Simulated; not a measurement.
**PaB (rocksalt): the equilibrium volume**

Aim: the volume at which the pressure of PaB (rocksalt) vanishes. The start comes from a prototype table, not from a measured structure.

Program: an electronic-structure code. Level of theory: DFT r²SCAN, scalar-relativistic, plane waves, PAW (the target; the first runs use scalar-relativistic PBE). These are calculated values, not measurements.

## 1. The starting structure

It takes space group Fm-3m (No. 225, cubic). The conventional cell has a = 5.217 Å, b = 5.217 Å, c = 5.217 Å, α = 90.00°, β = 90.00°, γ = 90.00°. Around Pa (site symmetry m-3m) lie 6 B at 2.61 Å. B (site symmetry m-3m) has 6 Pa at 2.61 Å as nearest neighbours.

Coordinates:

```xyz
2
Lattice="0.0000 2.6086 2.6086 2.6086 0.0000 2.6086 2.6086 2.6086 0.0000" Properties=species:S:1:pos:R:3 pbc="T T T"
Pa    2.6086    2.6086    2.6086
B     0.0000    0.0000    0.0000
```

The moments start at Pa 2.00 μB.

## 2. The first run (PBE, 6×6×6 mesh)

File input.yaml:

```yaml
crystal:
  lattice:
    - [0.0, 2.6085639698, 2.6085639698]
    - [2.6085639698, 0.0, 2.6085639698]
    - [2.6085639698, 2.6085639698, 0.0]
  atoms:
    - { symbol: Pa, position: [0.5, 0.5, 0.5], spin: 2.0 }
    - { symbol: B, position: [0.0, 0.0, 0.0] }
basis:
  ecutwfc: 420
  ecutrho_ratio: 4
kpoints:
  mp_grid: { grid: [6, 6, 6] }
hamiltonian:
  xc: pbe
scf:
  occupations: { method: gaussian, width: 0.05 }
output:
  forces: true
  stress: true
  eigenvalues: true
  populations: true
magnetization:
  spin_polarized: true
```

Standard output (excerpt; [...] marks lines left out):

```text
Warning: RAYON_NUM_THREADS=2 ignored (pool sized by the plan → 2); use --threads N
Pa: projections on atomic orbitals take those of the free atom [Xe 4f14 5d10] 5f2 6s2 6p6 6d1 7s2, of charge +0.00 (hamiltonian.pseudopotentials.projection_atoms); the dataset's partial waves leave at most 6.5e-5 of an orbital's norm unspanned inside its sphere
band count auto-derived: 18 (N_el = 16.0; filled up to band 8; 13 by the electrons, moments and atoms)
[...]
Pseudopotentials: kind: paw
Pseudopotential: Pa, paw, valence charge 13, recommended cutoff 420 eV (normal), Pa.paw
Pseudopotential: B, paw, valence charge 3, recommended cutoff 420 eV (normal), B.paw
Functional definition: PBE
[...]
Crystal: 2 atoms, lattice volume = 35.500 Å³
Basis set: ecut = 420 eV, 725 PW (Γ), exchange–correlation on 50×50×50 points (8 copies of the dense FFT grid, shifted against one another)
Bands: 18, of which v1, the nominal top of the filled ones, is band 8 counted from 1 (7 counted from 0)
Symmetry: 48 space group operations
Space group: Fm-3m (ITA 225), of the structure as read, at distance tolerance 3.3e-5 Å
Magnetic group: BNS 225.116 (UNI 1618), of the structure as read, at distance tolerance 3.3e-5 Å
k-points: 16 of 216
[...]
Starting moments: Σ|m| = 2 μB on 1 of 2 sites
[...]
SCF iter   1: F=—  HF=-13804.932788 eV  |F-HF|=—  |Δ(HF+E_count)|=         —  Δρ=8.54e-2 (↑8.54e-2 ↓4.68e-2)  dr2=5.65e0  dr2_m=8.49e-1  M=0.301 μB ∫|m|=0.326 μB  β_m=0.30  ethr=3.10e-3  ⟨swp⟩=5.9  Hψ=2665  notcnv=0
[...]
SCF iter  12: F=-13803.786985 eV  HF=-13803.786985 eV  |F-HF|=9.60e-10  |Δ(HF+E_count)|=   1.82e-8  Δρ=9.46e-7 (↑9.46e-7 ↓7.00e-7)  dr2=1.24e-9  dr2_m=1.56e-11  M=0.000 μB ∫|m|=0.000 μB  ethr=3.28e-11  ⟨swp⟩=7.1  Hψ=2597  notcnv=0
[...]
WARN: the starting moments were not kept: the SCF closed with an absolute magnetisation of 2.3e-5 μB, where they sum to 2 μB in size (1 site). That is at most 0.1 of that sum. Measured as dr2_m measures the in/out step, that magnetisation stands 4.0e-11 eV from none, at or under the [...]
SCF converged after 12 iterations
Magnetization: 0.0000 μB (8.0000 up, 8.0000 down)
Absolute magnetization: 0.0000 μB (∫|ρ↑−ρ↓|, with the PAW one-centre terms)
Spin contamination: 0.0000 ħ² per cell (⟨S²⟩ above its minimum at these occupations)
Per-site moments (μB) at R_I (Å): [(3.733479724139083e-6, 1.0760326375425), (5.462616858353709e-6, 1.0760326375425)]
Free energy (F): -13803.786985 eV
[...]
E sigma→0 (E₀):  -13803.785492 eV
Entropy (-TS):   -0.002986 eV (-1.493 meV/atom)
Fermi energy:    15.219922 eV
[...]
--- Forces (eV/Å), atoms counted from 1 ---
  atom   1  Pa     0.00000000     0.00000000     0.00000000
  atom   2  B     -0.00000000     0.00000000    -0.00000000
[...]
--- Stress (GPa, compression-positive) ---
        0.201688       0.000000       0.000000
       -0.000000       0.201688       0.000000
        0.000000       0.000000       0.201688
  P = ⅓ Tr σ = 0.2017 GPa (2.017 kbar)
--- Band table (eV; the first three rows and the last of 32) ---
  k-point 0 ↑: bands = ["-26.2469", "-1.9696", "-1.9696", "-1.9696", "7.5627", "14.7147", "14.7147", "14.7147", "15.6223", "16.8086", "16.8086", "16.8086", "17.2936", "17.2936", "17.2936", "19.1154", "19.1154", "21.0487"]
[...]
--- Löwdin populations: 2 sites ---
  site symbol       q [e]    m [muB]
     0     Pa     12.7717     0.0000
     1      B      3.2029     0.0000
  spilling = 0.001586 (of n_electrons = 16.000000)
```

Run time: 3.3 s. Hardware: 2 threads of an x86-64 CPU, shared host; peak memory 0.37 GiB.

Result: volume 17.750 Å³/atom, pressure 0.20 GPa, metallic, no moment left.

## 3. Stepping to 17.821 Å³/atom (PBE, 6×6×6 mesh)

File input.yaml:

```yaml
crystal:
  lattice:
    - [0.0, 2.6120374279, 2.6120374279]
    - [2.6120374279, 0.0, 2.6120374279]
    - [2.6120374279, 2.6120374279, 0.0]
  atoms:
    - { symbol: Pa, position: [0.5, 0.5, 0.5], spin: 0.05 }
    - { symbol: B, position: [0.0, 0.0, 0.0] }
basis:
  ecutwfc: 420
  ecutrho_ratio: 4
kpoints:
  mp_grid: { grid: [6, 6, 6] }
hamiltonian:
  xc: pbe
scf:
  occupations: { method: gaussian, width: 0.05 }
output:
  forces: true
  stress: true
  eigenvalues: true
  populations: true
magnetization:
  spin_polarized: true
```

Standard output (excerpt; [...] marks lines left out):

```text
Warning: where an SCF of this run starts from atoms to list the orders of its open shells, Pa (site 0, from 0) starts with 1.24 μB on its 5f shell, in the place of the 0.05 μB that the deck gives it: an open f shell starts with all that it can hold by Hund's first rule. To start from [...]
Warning: RAYON_NUM_THREADS=2 ignored (pool sized by the plan → 2); use --threads N
Pa: projections on atomic orbitals take those of the free atom [Xe 4f14 5d10] 5f2 6s2 6p6 6d1 7s2, of charge +0.00 (hamiltonian.pseudopotentials.projection_atoms); the dataset's partial waves leave at most 6.5e-5 of an orbital's norm unspanned inside its sphere
band count auto-derived: 18 (N_el = 16.0; filled up to band 8; 13 by the electrons, moments and atoms)
[...]
[... 4 set-up lines as earlier in the session ...]
[...]
Crystal: 2 atoms, lattice volume = 35.643 Å³
Basis set: ecut = 420 eV, 725 PW (Γ), exchange–correlation on 50×50×50 points (8 copies of the dense FFT grid, shifted against one another)
[...]
WARN: the starting moments were not kept: the SCF closed with an absolute magnetisation of 2.2e-5 μB, where they sum to 0.05 μB in size (1 site). That is at most 0.1 of that sum. Measured as dr2_m measures the in/out step, that magnetisation stands 3.6e-11 eV from none, at or under the [...]
SCF converged after 10 iterations
Magnetization: -0.0000 μB (8.0000 up, 8.0000 down)
Absolute magnetization: 0.0000 μB (∫|ρ↑−ρ↓|, with the PAW one-centre terms)
Spin contamination: 0.0000 ħ² per cell (⟨S²⟩ above its minimum at these occupations)
Per-site moments (μB) at R_I (Å): [(-4.40069004407567e-6, 1.07746543900875), (-4.490154990375994e-6, 1.07746543900875)]
Free energy (F): -13803.786928 eV
[...]
E sigma→0 (E₀):  -13803.785359 eV
Entropy (-TS):   -0.003138 eV (-1.569 meV/atom)
Fermi energy:    15.145082 eV
[...]
--- Forces (eV/Å), atoms counted from 1 ---
  atom   1  Pa     0.00000000    -0.00000000    -0.00000000
  atom   2  B     -0.00000000     0.00000000     0.00000000
[...]
--- Stress (GPa, compression-positive) ---
       -0.286404       0.000000       0.000000
        0.000000      -0.286404       0.000000
        0.000000       0.000000      -0.286404
  P = ⅓ Tr σ = -0.2864 GPa (-2.864 kbar)
--- Band table (eV; the first three rows and the last of 32) ---
  k-point 0 ↑: bands = ["-26.3278", "-2.0548", "-2.0548", "-2.0548", "7.5018", "14.6480", "14.6480", "14.6480", "15.5505", "16.7395", "16.7395", "16.7395", "17.2058", "17.2058", "17.2058", "19.0336", "19.0336", "20.9501"]
[...]
--- Löwdin populations: 2 sites ---
  site symbol       q [e]    m [muB]
     0     Pa     12.7691    -0.0000
     1      B      3.2055    -0.0000
  spilling = 0.001583 (of n_electrons = 16.000000)
```

Run time: 2.5 s. Hardware: 2 threads of an x86-64 CPU, shared host; peak memory 0.38 GiB.

Read off: volume 17.821 Å³/atom, pressure -0.29 GPa, no gap, no moment left.

## 4. First run at r²SCAN

input.yaml: that of step 3 with these lines changed.

```diff
@@ -6,11 +6,11 @@
   atoms:
-    - { symbol: Pa, position: [0.5, 0.5, 0.5], spin: 0.05 }
+    - { symbol: Pa, position: [0.5, 0.5, 0.5], spin: 2.0 }
     - { symbol: B, position: [0.0, 0.0, 0.0] }
 basis:
-  ecutwfc: 420
+  ecutwfc: 500
   ecutrho_ratio: 4
 kpoints:
-  mp_grid: { grid: [6, 6, 6] }
+  mp_grid: { grid: [12, 12, 12] }
 hamiltonian:
-  xc: pbe
+  xc: r2scan
 scf:
```

Standard output (excerpt; [...] marks lines left out):

```text
Warning: RAYON_NUM_THREADS=2 ignored (pool sized by the plan → 2); use --threads N
Pa: projections on atomic orbitals take those of the free atom [Xe 4f14 5d10] 5f2 6s2 6p6 6d1 7s2, of charge +0.00 (hamiltonian.pseudopotentials.projection_atoms); the dataset's partial waves leave at most 6.5e-5 of an orbital's norm unspanned inside its sphere
band count auto-derived: 18 (N_el = 16.0; filled up to band 8; 13 by the electrons, moments and atoms)
[...]
[... 1 set-up line as earlier in the session ...]
Pseudopotential: Pa, paw, valence charge 13, recommended cutoff 500 eV (meta_gga), Pa.paw
Pseudopotential: B, paw, valence charge 3, recommended cutoff 500 eV (meta_gga), B.paw
Functional definition: r2SCAN
[...]
Crystal: 2 atoms, lattice volume = 35.643 Å³
Basis set: ecut = 500 eV, 893 PW (Γ), exchange–correlation on 108×108×108 points (64 copies of the dense FFT grid, shifted against one another)
Bands: 18, of which v1, the nominal top of the filled ones, is band 8 counted from 1 (7 counted from 0)
[... 1 set-up line as earlier in the session ...]
[...]
WARN: the starting moments were not kept: the SCF closed with an absolute magnetisation of 7.0e-5 μB, where they sum to 2 μB in size (1 site). That is at most 0.1 of that sum. Measured as dr2_m measures the in/out step, that magnetisation stands 7.8e-10 eV from none, at or under the [...]
Spin contamination: 0.0000 ħ² per cell (⟨S²⟩ above its minimum at these occupations)
Per-site moments (μB) at R_I (Å): [(-3.3444555748749375e-5, 1.07746543900875), (9.246923975246838e-7, 1.07746543900875)]
Free energy (F): -13814.209350 eV
[...]
E sigma→0 (E₀):  -13814.207330 eV
Entropy (-TS):   -0.004041 eV (-2.020 meV/atom)
Fermi energy:    15.371861 eV
[...]
--- Forces (eV/Å), atoms counted from 1 ---
  atom   1  Pa     0.00000000    -0.00000000    -0.00000000
  atom   2  B     -0.00000000     0.00000000     0.00000000
[...]
--- Stress (GPa, compression-positive) ---
        1.773624       0.000000       0.000000
       -0.000000       1.773624      -0.000000
       -0.000000       0.000000       1.773624
  P = ⅓ Tr σ = 1.7736 GPa (17.736 kbar)
--- Band table (eV; the first three rows and the last of 144) ---
  k-point 0 ↑: bands = ["-27.5099", "-2.8115", "-2.8115", "-2.8115", "7.1146", "14.6912", "14.6912", "14.6912", "15.7199", "16.9779", "16.9779", "16.9779", "17.5014", "17.5014", "17.5014", "19.2067", "19.2067", "21.4196"]
[...]
--- Löwdin populations: 2 sites ---
  site symbol       q [e]    m [muB]
     0     Pa     12.7165    -0.0001
     1      B      3.2562     0.0000
  spilling = 0.001707 (of n_electrons = 16.000000)
```

Run time: 18 s. Hardware: 2 threads of an x86-64 CPU, shared host; peak memory 0.54 GiB.

Read off: volume 17.821 Å³/atom, pressure 1.77 GPa, metallic, no moment left.

## 5. Volume 18.032 Å³/atom

File input.yaml:

```yaml
crystal:
  lattice:
    - [0.0, 2.6222921666, 2.6222921666]
    - [2.6222921666, 0.0, 2.6222921666]
    - [2.6222921666, 2.6222921666, 0.0]
  atoms:
    - { symbol: Pa, position: [0.5, 0.5, 0.5], spin: 0.05 }
    - { symbol: B, position: [0.0, 0.0, 0.0] }
basis:
  ecutwfc: 500
  ecutrho_ratio: 4
kpoints:
  mp_grid: { grid: [12, 12, 12] }
hamiltonian:
  xc: r2scan
scf:
  occupations: { method: gaussian, width: 0.05 }
output:
  forces: true
  stress: true
  eigenvalues: true
  populations: true
magnetization:
  spin_polarized: true
```

Standard output (excerpt; [...] marks lines left out):

```text
Warning: where an SCF of this run starts from atoms to list the orders of its open shells, Pa (site 0, from 0) starts with 1.24 μB on its 5f shell, in the place of the 0.05 μB that the deck gives it: an open f shell starts with all that it can hold by Hund's first rule. To start from [...]
Warning: RAYON_NUM_THREADS=2 ignored (pool sized by the plan → 2); use --threads N
Pa: projections on atomic orbitals take those of the free atom [Xe 4f14 5d10] 5f2 6s2 6p6 6d1 7s2, of charge +0.00 (hamiltonian.pseudopotentials.projection_atoms); the dataset's partial waves leave at most 6.5e-5 of an orbital's norm unspanned inside its sphere
band count auto-derived: 18 (N_el = 16.0; filled up to band 8; 13 by the electrons, moments and atoms)
[...]
[... 4 set-up lines as earlier in the session ...]
[...]
Crystal: 2 atoms, lattice volume = 36.064 Å³
Basis set: ecut = 500 eV, 941 PW (Γ), exchange–correlation on 120×120×120 points (64 copies of the dense FFT grid, shifted against one another)
[...]
WARN: the starting moments were not kept: the SCF closed with an absolute magnetisation of 1.9e-4 μB, where they sum to 0.05 μB in size (1 site). That is at most 0.1 of that sum. Measured as dr2_m measures the in/out step, that magnetisation stands 6.2e-9 eV from none, at or under the [...]
SCF converged after 17 iterations
Magnetization: -0.0002 μB (7.9999 up, 8.0001 down)
Absolute magnetization: 0.0002 μB (∫|ρ↑−ρ↓|, with the PAW one-centre terms)
Spin contamination: 0.0000 ħ² per cell (⟨S²⟩ above its minimum at these occupations)
Per-site moments (μB) at R_I (Å): [(-9.4061763214515e-5, 1.0816955187225), (3.751882604916391e-6, 1.0816955187225)]
Free energy (F): -13814.212100 eV
[...]
E sigma→0 (E₀):  -13814.210306 eV
Entropy (-TS):   -0.003587 eV (-1.794 meV/atom)
Fermi energy:    15.160353 eV
[...]
--- Forces (eV/Å), atoms counted from 1 ---
  atom   1  Pa     0.00000000    -0.00000000    -0.00000000
  atom   2  B     -0.00000000     0.00000000     0.00000000
[...]
--- Stress (GPa, compression-positive) ---
        0.316976       0.000000      -0.000000
        0.000000       0.316976       0.000000
        0.000000       0.000000       0.316976
  P = ⅓ Tr σ = 0.3170 GPa (3.170 kbar)
--- Band table (eV; the first three rows and the last of 144) ---
  k-point 0 ↑: bands = ["-27.7507", "-3.0641", "-3.0641", "-3.0641", "6.9386", "14.4980", "14.4980", "14.4980", "15.5087", "16.7762", "16.7762", "16.7762", "17.2393", "17.2393", "17.2393", "18.9658", "18.9658", "21.1287"]
[...]
--- Löwdin populations: 2 sites ---
  site symbol       q [e]    m [muB]
     0     Pa     12.7062    -0.0002
     1      B      3.2666     0.0000
  spilling = 0.001703 (of n_electrons = 16.000000)
```

Run time: 22 s. Hardware: 2 threads of an x86-64 CPU, shared host; peak memory 0.56 GiB.

This gives: volume 18.032 Å³/atom, pressure 0.32 GPa, a metal on this mesh, no moment left.

## 6. Volume 18.080 Å³/atom

input.yaml: that of step 5 with these lines changed.

```diff
@@ -2,5 +2,5 @@
   lattice:
-    - [0.0, 2.6222921666, 2.6222921666]
-    - [2.6222921666, 0.0, 2.6222921666]
-    - [2.6222921666, 2.6222921666, 0.0]
+    - [0.0, 2.6246029246, 2.6246029246]
+    - [2.6246029246, 0.0, 2.6246029246]
+    - [2.6246029246, 2.6246029246, 0.0]
   atoms:
```

Standard output (excerpt; [...] marks lines left out):

```text
Warning: where an SCF of this run starts from atoms to list the orders of its open shells, Pa (site 0, from 0) starts with 1.24 μB on its 5f shell, in the place of the 0.05 μB that the deck gives it: an open f shell starts with all that it can hold by Hund's first rule. To start from [...]
Warning: RAYON_NUM_THREADS=2 ignored (pool sized by the plan → 2); use --threads N
Pa: projections on atomic orbitals take those of the free atom [Xe 4f14 5d10] 5f2 6s2 6p6 6d1 7s2, of charge +0.00 (hamiltonian.pseudopotentials.projection_atoms); the dataset's partial waves leave at most 6.5e-5 of an orbital's norm unspanned inside its sphere
band count auto-derived: 18 (N_el = 16.0; filled up to band 8; 13 by the electrons, moments and atoms)
[...]
[... 4 set-up lines as earlier in the session ...]
[...]
Crystal: 2 atoms, lattice volume = 36.159 Å³
Basis set: ecut = 500 eV, 941 PW (Γ), exchange–correlation on 120×120×120 points (64 copies of the dense FFT grid, shifted against one another)
[...]
WARN: the starting moments were not kept: the SCF closed with an absolute magnetisation of 1.4e-4 μB, where they sum to 0.05 μB in size (1 site). That is at most 0.1 of that sum. Measured as dr2_m measures the in/out step, that magnetisation stands 3.4e-9 eV from none, at or under the [...]
SCF converged after 17 iterations
Magnetization: -0.0001 μB (7.9999 up, 8.0001 down)
Absolute magnetization: 0.0001 μB (∫|ρ↑−ρ↓|, with the PAW one-centre terms)
Spin contamination: 0.0000 ħ² per cell (⟨S²⟩ above its minimum at these occupations)
Per-site moments (μB) at R_I (Å): [(-6.923873360435316e-5, 1.0826487063975), (4.875611080661698e-6, 1.0826487063975)]
Free energy (F): -13814.212190 eV
[...]
E sigma→0 (E₀):  -13814.210454 eV
Entropy (-TS):   -0.003473 eV (-1.736 meV/atom)
Fermi energy:    15.113410 eV
[...]
--- Forces (eV/Å), atoms counted from 1 ---
  atom   1  Pa     0.00000000    -0.00000000    -0.00000000
  atom   2  B     -0.00000000     0.00000000     0.00000000
[...]
--- Stress (GPa, compression-positive) ---
       -0.010644      -0.000000       0.000000
       -0.000000      -0.010644       0.000000
       -0.000000      -0.000000      -0.010644
  P = ⅓ Tr σ = -0.0106 GPa (-0.106 kbar)
--- Band table (eV; the first three rows and the last of 144) ---
  k-point 0 ↑: bands = ["-27.8043", "-3.1203", "-3.1203", "-3.1203", "6.8994", "14.4549", "14.4549", "14.4549", "15.4617", "16.7311", "16.7311", "16.7311", "17.1811", "17.1811", "17.1811", "18.9120", "18.9120", "21.0639"]
[...]
--- Löwdin populations: 2 sites ---
  site symbol       q [e]    m [muB]
     0     Pa     12.7039    -0.0001
     1      B      3.2688     0.0000
  spilling = 0.001703 (of n_electrons = 16.000000)
```

It took 16 s on 2 threads of an x86-64 CPU, shared host; peak memory 0.56 GiB.

Result: volume 18.080 Å³/atom, pressure -0.01 GPa, metallic, no moment left.

## 7. Pressure against volume so far

```
step   level      mesh  relaxed  volume (Å³/atom)  pressure (GPa)
   2     PBE     6×6×6  nothing            17.750            0.20
   3     PBE     6×6×6  nothing            17.821           -0.29
   4  r²SCAN  12×12×12  nothing            17.821            1.77
   5  r²SCAN  12×12×12  nothing            18.032            0.32
   6  r²SCAN  12×12×12  nothing            18.080           -0.01
```

How the cell compares, before and after:

| cell as typed | before | after | change |
| --- | --- | --- | --- |
| a (Å) | 3.689 | 3.712 | +0.6 % |
| b (Å) | 3.689 | 3.712 | +0.6 % |
| c (Å) | 3.689 | 3.712 | +0.6 % |
| volume (Å³/atom) | 17.750 | 18.080 | +1.9 % |
| shortest distance (Å) | 2.609 | 2.625 | +0.6 % |
| space group | Fm-3m | Fm-3m | same |

## 8. Results

| quantity | value |
| --- | --- |
| volume | 18.080 Å³/atom |
| pressure | -0.01 GPa |
| conventional cell | a = 5.249 Å, b = 5.249 Å, c = 5.249 Å, α = 90.00°, β = 90.00°, γ = 90.00° |
| gap on the mesh | none (metal) |

**Reading.** From the first run shown, the volume went from 17.75 to 18.08 Å³/atom (+1.9 %) in 5 runs, where the pressure is zero within 0.01 GPa. Spin–orbit coupling is left out, though the cell holds Pa; in elements this heavy it can shift levels and gaps by tenths of an eV. A run loses the moments it was seeded with; other starts can end magnetic.
